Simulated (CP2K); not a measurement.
# GeCl2F (SMILES [F][Ge]([Cl])[Cl]): GFN2-xTB

What is the energy change on altering one bond length of GeCl2F at GFN2-xTB? 

The results are computed with CP2K 2026.2.

### 1 The structure to begin with

The species is GeCl2F (4 atoms), meant as a doublet with charge 0. As SMILES, `[F][Ge]([Cl])[Cl]`. Geometry: a GFN2-xTB relaxation, a rough one for these elements and not checked as a minimum.

Bond lengths: F1–Ge2 1.843 Å, Ge2–Cl3 2.185 Å, Ge2–Cl4 2.185 Å. Angles: F1–Ge2–Cl3 101.5°, F1–Ge2–Cl4 101.5°, Cl3–Ge2–Cl4 109.3°.

### 2 Energy and gradient at GFN2-xTB

The input, molecule.xyz:

```xyz
4

F     -1.068920    -1.109970    -0.734830
Ge    -0.136240    -0.223600     0.585060
Cl    -0.723280     1.848960     0.217880
Cl     1.928430    -0.515390    -0.068110
```

The input, mol.inp:

```
&global
  project mol
  run_type ENERGY_FORCE
  print_level MEDIUM
&end global

&force_eval
  method QUICKSTEP
  &dft
    multiplicity 2
    uks T
    &qs
      method XTB
      eps_default 1.0E-10
      &xtb
        gfn_type TBLITE
        &tblite
          method GFN2
        &end tblite
        check_atomic_charges F
      &end xtb
    &end qs
    &poisson
      periodic NONE
      poisson_solver ANALYTIC
    &end poisson
    &scf
      scf_guess ATOMIC
      eps_scf 1.0E-06
      max_scf 150
      added_mos 4
      &diagonalization
        algorithm STANDARD
      &end diagonalization
      &mixing
        method DIRECT_P_MIXING
        alpha 0.4
      &end mixing
    &end scf
    &print
      &moments
        periodic F
        reference COM
        max_moment 1
      &end moments
      &mo ON
        energies T
        occupation_numbers T
        ndigits 6
        &each
          qs_scf 0
        &end each
        add_last NUMERIC
      &end mo
      &hirshfeld OFF
      &end hirshfeld
    &end print
  &end dft
  &subsys
    &cell
      abc 19 19 17.3
      periodic NONE
    &end cell
    &topology
      coord_file_name molecule.xyz
      coord_file_format XYZ
      &center_coordinates
      &end center_coordinates
    &end topology
  &end subsys
  &print
    &forces ON
    &end forces
  &end print
&end force_eval
```

The run is started by

```sh
$ OMP_NUM_THREADS=1 cp2k.psmp -i mol.inp > mol.out 2>&1
```

The log of the run:

```text
CP2K| version string:                                       CP2K version 2026.2
[...]
 GLOBAL| Method name                                                        CP2K
[...]
 GLOBAL| Run type                                                   ENERGY_FORCE
[...]
                             - Atoms:                                          4
[...]
                             - Spherical basis functions:                     31
[...]
 Number of electrons:                                                         13
[...]
  *** SCF run converged in    22 steps ***
[...]
  Fermi energy:                                                -0.41628173849646
[...]
 TB_DIPOLE| Moment [Debye]          0.75350015       0.58852945       2.11811962
 TB_DIPOLE| Derivative [a.u.]       0.00000000       0.00000000       0.00000000
[...]
 ENERGY| Total FORCE_EVAL ( QS ) energy [hartree]            -15.892356348265158
 FORCES| Atomic forces [hartree/bohr]
 FORCES|   Atom     x               y               z               |f|
 FORCES|      1  6.41407398E-05  6.37124600E-05  6.30031129E-05   1.10193940E-04
 FORCES|      2 -4.05179705E-05 -2.74537173E-05 -4.81599555E-05   6.86643564E-05
 FORCES|      3 -1.35381731E-05 -1.97296187E-05 -6.14970160E-06   2.47054410E-05
 FORCES|      4 -1.00845962E-05 -1.65291240E-05 -8.69345583E-06   2.12246837E-05
 FORCES| Sum    -1.73675636E-17  1.08420217E-17  6.41949330E-17
 FORCES| Total atomic force                                       6.73807919E-17
[...]
```

Run time: 1.4 s. Hardware: 1 thread of AMD EPYC 7R43 (Zen 3), shared host; peak memory 0.18 GiB.

### 3 The distorted shape at the same level

The input, molecule.xyz:

```xyz
4

F     -1.127637    -0.902669    -0.771556
Ge    -0.194957    -0.016299     0.548334
Cl    -0.723280     1.848960     0.217880
Cl     1.869713    -0.308089    -0.104836
```

The input, mol.inp:

```
&GLOBAL
    PROJECT_NAME mol
    RUN_TYPE ENERGY_FORCE
    PRINT_LEVEL MEDIUM
&END GLOBAL

&FORCE_EVAL
    METHOD QUICKSTEP
    &DFT
        MULTIPLICITY 2
        LSD T
        &QS
            METHOD XTB
            EPS_DEFAULT 1.0E-10
            &XTB
                GFN_TYPE TBLITE
                &TBLITE
                    METHOD GFN2
                &END TBLITE
                CHECK_ATOMIC_CHARGES F
            &END XTB
        &END QS
        &POISSON
            PERIODIC NONE
            POISSON_SOLVER ANALYTIC
        &END POISSON
        &SCF
            SCF_GUESS ATOMIC
            EPS_SCF 1.0E-06
            MAX_SCF 150
            ADDED_MOS 4
            &DIAGONALIZATION
                ALGORITHM STANDARD
            &END DIAGONALIZATION
            &MIXING
                METHOD DIRECT_P_MIXING
                ALPHA 0.4
            &END MIXING
        &END SCF
        &PRINT
            &MOMENTS
                PERIODIC F
                REFERENCE COM
                MAX_MOMENT 1
            &END MOMENTS
            &MO ON
                ENERGIES T
                OCCUPATION_NUMBERS T
                NDIGITS 6
                &EACH
                    QS_SCF 0
                &END EACH
                ADD_LAST NUMERIC
            &END MO
            &HIRSHFELD OFF
            &END HIRSHFELD
        &END PRINT
    &END DFT
    &SUBSYS
        &CELL
            ABC 19 18.8 17.3
            PERIODIC NONE
        &END CELL
        &TOPOLOGY
            COORD_FILE_NAME molecule.xyz
            COORD_FILE_FORMAT XYZ
            &CENTER_COORDINATES
            &END CENTER_COORDINATES
        &END TOPOLOGY
    &END SUBSYS
    &PRINT
        &FORCES ON
        &END FORCES
    &END PRINT
&END FORCE_EVAL
```

The run is started by

```sh
$ OMP_NUM_THREADS=1 cp2k.psmp mol.inp > mol.out
```

The log of the run:

```text
CP2K| version string:                                       CP2K version 2026.2
[...]
 GLOBAL| Method name                                                        CP2K
[...]
 GLOBAL| Run type                                                   ENERGY_FORCE
[...]
                             - Atoms:                                          4
[...]
                             - Spherical basis functions:                     31
[...]
 Number of electrons:                                                         13
[...]
  *** SCF run converged in    23 steps ***
[...]
  Fermi energy:                                                -0.40620564396897
[...]
 TB_DIPOLE| Moment [Debye]          0.42863441       1.29287061       2.12168242
 TB_DIPOLE| Derivative [a.u.]       0.00000000       0.00000000       0.00000000
[...]
 ENERGY| Total FORCE_EVAL ( QS ) energy [hartree]            -15.882902537037818
 FORCES| Atomic forces [hartree/bohr]
 FORCES|   Atom     x               y               z               |f|
 FORCES|      1 -1.29468776E-03 -9.55095604E-04 -1.74095219E-03   2.37051440E-03
 FORCES|      2  1.41475031E-02 -5.20214439E-02  1.20627926E-02   5.52439448E-02
 FORCES|      3 -1.53067910E-02  5.33705538E-02 -9.58414368E-03   5.63433196E-02
 FORCES|      4  2.45397562E-03 -3.94014241E-04 -7.37696765E-04   2.59257403E-03
 FORCES| Sum     1.95156391E-17 -7.93093889E-17  2.30935063E-17
 FORCES| Total atomic force                                       8.48772606E-17
[...]
```

Run time: 1.3 s. Hardware: 1 thread of AMD EPYC 7R43 (Zen 3), shared host; peak memory 0.18 GiB.

### 4 Outcome

At GFN2-xTB:

| quantity | value |
| --- | --- |
| first shape: total energy | -15.89236 Eh |
| first shape: dipole moment (from atomic charges alone) | 2.32 D |
| first shape: HOMO energy (highest over α and β) | -11.44 eV |
| first shape: LUMO energy (lowest over α and β) | -11.21 eV |
| first shape: largest force on an atom | 0.006 eV/Å |
| distorted shape: total energy | -15.88290 Eh |
| distorted shape: dipole moment (from atomic charges alone) | 2.52 D |
| distorted shape: HOMO energy (highest over α and β) | -11.17 eV |
| distorted shape: LUMO energy (lowest over α and β) | -10.93 eV |
| distorted shape: largest force on an atom | 2.897 eV/Å |
| energy change with the Ge2–Cl3 bond shortened from 2.185 to 1.967 Å | 0.257 eV |

**Reading.** With the Ge2–Cl3 bond shortened from 2.185 to 1.967 Å the energy rises by 0.26 eV (24.8 kJ/mol). The dipole (first shape) comes from point charges on the atoms alone, without atomic dipoles, so it is partial. The dipole (distorted shape) comes from point charges on the atoms alone, without atomic dipoles, so it is partial.
